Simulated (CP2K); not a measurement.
# C2H4Cl2Si (SMILES ClC1[SiH2]C1Cl) at AM1

Aim: the energy difference between two shapes of C2H4Cl2Si at AM1, from 2 runs. 

The results are computed with CP2K 2026.2.

2 further runs of the same task are left out: 2 set aside as unsound or not needed.

**1. Starting point**

C2H4Cl2Si has 9 atoms, charge 0, and is taken as a singlet. As SMILES, `ClC1[SiH2]C1Cl`. The shape is that of a GFN2-xTB optimisation.

Bond lengths: Cl1–C2 1.766 Å, C2–Si3 1.903 Å, C2–C4 1.522 Å, Si3–C4 1.903 Å, C4–Cl5 1.767 Å, C2–H6 1.084 Å, Si3–H7 1.447 Å, Si3–H8 1.447 Å, C4–H9 1.084 Å. Some angles: Cl1–C2–Si3 121.9°, Cl1–C2–C4 115.5°, Si3–C2–C4 66.4°, C2–Si3–C4 47.1°, C2–C4–Si3 66.4°, C2–C4–Cl5 115.6°, Si3–C4–Cl5 121.9°, Cl1–C2–H6 109.3°, Si3–C2–H6 121.3°, C4–C2–H6 115.9°.

**2. The energy at AM1**

Input file molecule.xyz:

```xyz
9

Cl    -2.006710    -0.994970    -0.871970
C     -0.486030    -0.104580    -0.758720
Si     0.970840    -0.732470     0.292770
C     -0.280490     0.682010     0.527690
Cl     0.176510     2.375890     0.321470
H     -0.320910     0.442260    -1.679440
H      2.287710    -0.365660    -0.182280
H      0.737640    -1.915080     1.092960
H     -1.078550     0.612610     1.257510
```

Input file run.inp:

```
&GLOBAL
  PROJECT run
  RUN_TYPE ENERGY
  PRINT_LEVEL MEDIUM
&END GLOBAL

&FORCE_EVAL
  METHOD QUICKSTEP
  &DFT
    CHARGE 0
    MULTIPLICITY 1
    &QS
      METHOD AM1
      EPS_DEFAULT 1.0E-10
      &SE
        &COULOMB
          CUTOFF [angstrom] 50
          RC_RANGE [angstrom] 0
        &END COULOMB
        &EXCHANGE
          CUTOFF [angstrom] 50
          RC_RANGE [angstrom] 0
        &END EXCHANGE
      &END SE
    &END QS
    &POISSON
      PERIODIC NONE
      POISSON_SOLVER ANALYTIC
    &END POISSON
    &SCF
      SCF_GUESS ATOMIC
      EPS_SCF 1.0E-07
      MAX_SCF 40
      &OT ON
        MINIMIZER DIIS
        PRECONDITIONER FULL_SINGLE_INVERSE
      &END OT
      &OUTER_SCF
        EPS_SCF 1.0E-07
        MAX_SCF 5
      &END OUTER_SCF
    &END SCF
    &PRINT
      &MOMENTS
        PERIODIC F
        REFERENCE COM
        MAX_MOMENT 1
      &END MOMENTS
      &MO_CUBES
        NLUMO 5
        NHOMO -1
        WRITE_CUBE F
      &END MO_CUBES
      &HIRSHFELD OFF
      &END HIRSHFELD
    &END PRINT
  &END DFT
  &SUBSYS
    &CELL
      ABC [angstrom] 12.3 12.3 10.9
      PERIODIC NONE
    &END CELL
    &TOPOLOGY
      COORD_FILE_NAME molecule.xyz
      COORD_FILE_FORMAT XYZ
      &CENTER_COORDINATES
      &END CENTER_COORDINATES
    &END TOPOLOGY
  &END SUBSYS
&END FORCE_EVAL
```

Command:

```bash
$ OMP_NUM_THREADS=1 cp2k.psmp -i run.inp > run.out 2>&1
```

Standard output:

```text
CP2K| version string:                                       CP2K version 2026.2
[...]
 GLOBAL| Method name                                                        CP2K
[...]
 GLOBAL| Run type                                                         ENERGY
[...]
                             - Atoms:                                          9
[...]
                             - Spherical basis functions:                     24
[...]
 Number of electrons:                                                         30
[...]
     1 OT DIIS     0.80E-01    0.0     0.34187182       -37.5435377053 -3.75E+01
[...]
    21 OT DIIS     0.80E-01    0.0     0.00000008       -41.9565797211 -1.14E-12
  *** SCF run converged in    21 steps ***
  Core-core repulsion energy [eV]:                           1974.78469557781705
  Core Hamiltonian energy [eV]:                             -1822.08434489108049
  Two-electron integral energy [eV]:                        -2588.79389357250511
  Electronic energy [eV]:                                   -3116.48129167733305
  Total energy [eV]:                                        -1141.69659609951600
  Atomic reference energy [eV]:                              1141.68879334367216
  Heat of formation [kcal/mol]:                                -0.17993583861440
[...]
 SE_DIPOLE| Moment [Debye]         -1.70012116       1.28654235      -0.51299306
 SE_DIPOLE| Derivative [a.u.]       0.00000000       0.00000000       0.00000000
 *** WARNING in qs_scf_post_se.F:140 :: Printing of MO cube files not ***
 *** implemented for Semi-Empirical method.                           ***
 ENERGY| Total FORCE_EVAL ( QS ) energy [hartree]            -41.956579721116839
[...]
```

Wall time 1.1 s (1 thread of Arm Neoverse N1, shared host); peak memory 0.14 GiB.

**3. The distorted shape**

Input file molecule.xyz:

```xyz
9

Cl    -1.966255    -1.048681    -0.973084
C     -0.481216     0.071224    -0.657134
Si     0.920910    -0.674827     0.248317
C     -0.358444     0.541602     0.460771
Cl     0.304323     2.425047     0.319851
H     -0.323170     0.515182    -1.748652
H      2.225233    -0.328245    -0.212658
H      0.731583    -1.932244     1.019928
H     -1.143380     0.577067     1.257035
```

Input file molecule.inp:

```
&GLOBAL
  PROJECT molecule
  RUN_TYPE ENERGY
  PRINT_LEVEL MEDIUM
&END GLOBAL

&FORCE_EVAL
  METHOD QUICKSTEP
  &DFT
    &QS
      METHOD AM1
      EPS_DEFAULT 1.0E-10
      &SE
        &COULOMB
          CUTOFF [angstrom] 50
          RC_RANGE [angstrom] 0
        &END COULOMB
        &EXCHANGE
          CUTOFF [angstrom] 50
          RC_RANGE [angstrom] 0
        &END EXCHANGE
      &END SE
    &END QS
    &POISSON
      PERIODIC NONE
      POISSON_SOLVER ANALYTIC
    &END POISSON
    &SCF
      SCF_GUESS ATOMIC
      EPS_SCF 1.0E-07
      MAX_SCF 40
      &OT
        MINIMIZER DIIS
        PRECONDITIONER FULL_SINGLE_INVERSE
      &END OT
      &OUTER_SCF
        EPS_SCF 1.0E-07
        MAX_SCF 5
      &END OUTER_SCF
    &END SCF
    &PRINT
      &MOMENTS
        PERIODIC F
        REFERENCE COM
        MAX_MOMENT 1
      &END MOMENTS
      &MO_CUBES
        NLUMO 5
        NHOMO -1
        WRITE_CUBE F
      &END MO_CUBES
      &HIRSHFELD OFF
      &END HIRSHFELD
    &END PRINT
  &END DFT
  &SUBSYS
    ! vacuum box
    &CELL
      ABC 12.2 12.4 11
      PERIODIC NONE
    &END CELL
    &TOPOLOGY
      COORD_FILE_NAME molecule.xyz
      COORD_FILE_FORMAT XYZ
      &CENTER_COORDINATES
      &END CENTER_COORDINATES
    &END TOPOLOGY
  &END SUBSYS
&END FORCE_EVAL
```

Command:

```bash
$ OMP_NUM_THREADS=1 cp2k.psmp molecule.inp > molecule.out
```

Standard output:

```text
CP2K| version string:                                       CP2K version 2026.2
[...]
 GLOBAL| Method name                                                        CP2K
[...]
 GLOBAL| Run type                                                         ENERGY
[...]
                             - Atoms:                                          9
[...]
                             - Spherical basis functions:                     24
[...]
 Number of electrons:                                                         30
[...]
     1 OT DIIS     0.80E-01    0.0     0.34881191       -37.5464617394 -3.75E+01
[...]
    29 OT DIIS     0.80E-01    0.0     0.00000008       -41.8462947987 -8.24E-13
  *** SCF run converged in    29 steps ***
  Core-core repulsion energy [eV]:                           1978.42094977855754
  Core Hamiltonian energy [eV]:                             -1831.05155338436612
  Two-electron integral energy [eV]:                        -2572.12997427513619
  Electronic energy [eV]:                                   -3117.11654052193398
  Total energy [eV]:                                        -1138.69559074337644
  Atomic reference energy [eV]:                              1141.68879334367216
  Heat of formation [kcal/mol]:                                69.02489720351073
[...]
 SE_DIPOLE| Moment [Debye]         -1.40385417       1.66788348      -0.35691751
 SE_DIPOLE| Derivative [a.u.]       0.00000000       0.00000000       0.00000000
 *** WARNING in qs_scf_post_se.F:140 :: Printing of MO cube files not ***
 *** implemented for Semi-Empirical method.                           ***
 ENERGY| Total FORCE_EVAL ( QS ) energy [hartree]            -41.846294798749085
[...]
```

Run time: 1.3 s. Hardware: 1 thread of Arm Neoverse N1, shared host; peak memory 0.14 GiB.

**4. Summary of results**

At AM1:

| quantity | value |
| --- | --- |
| first shape: total energy | -41.95658 Eh |
| first shape: dipole moment | 2.19 D |
| first shape: heat of formation | -0.2 kcal/mol |
| distorted shape: total energy | -41.84629 Eh |
| distorted shape: dipole moment | 2.21 D |
| distorted shape: heat of formation | 69.0 kcal/mol |
| energy change with the atoms displaced | 3.001 eV |

What this shows: With the atoms displaced the energy rises by 3.00 eV (290 kJ/mol). The first shape isn't relaxed at this level, so the change isn't measured from a minimum.
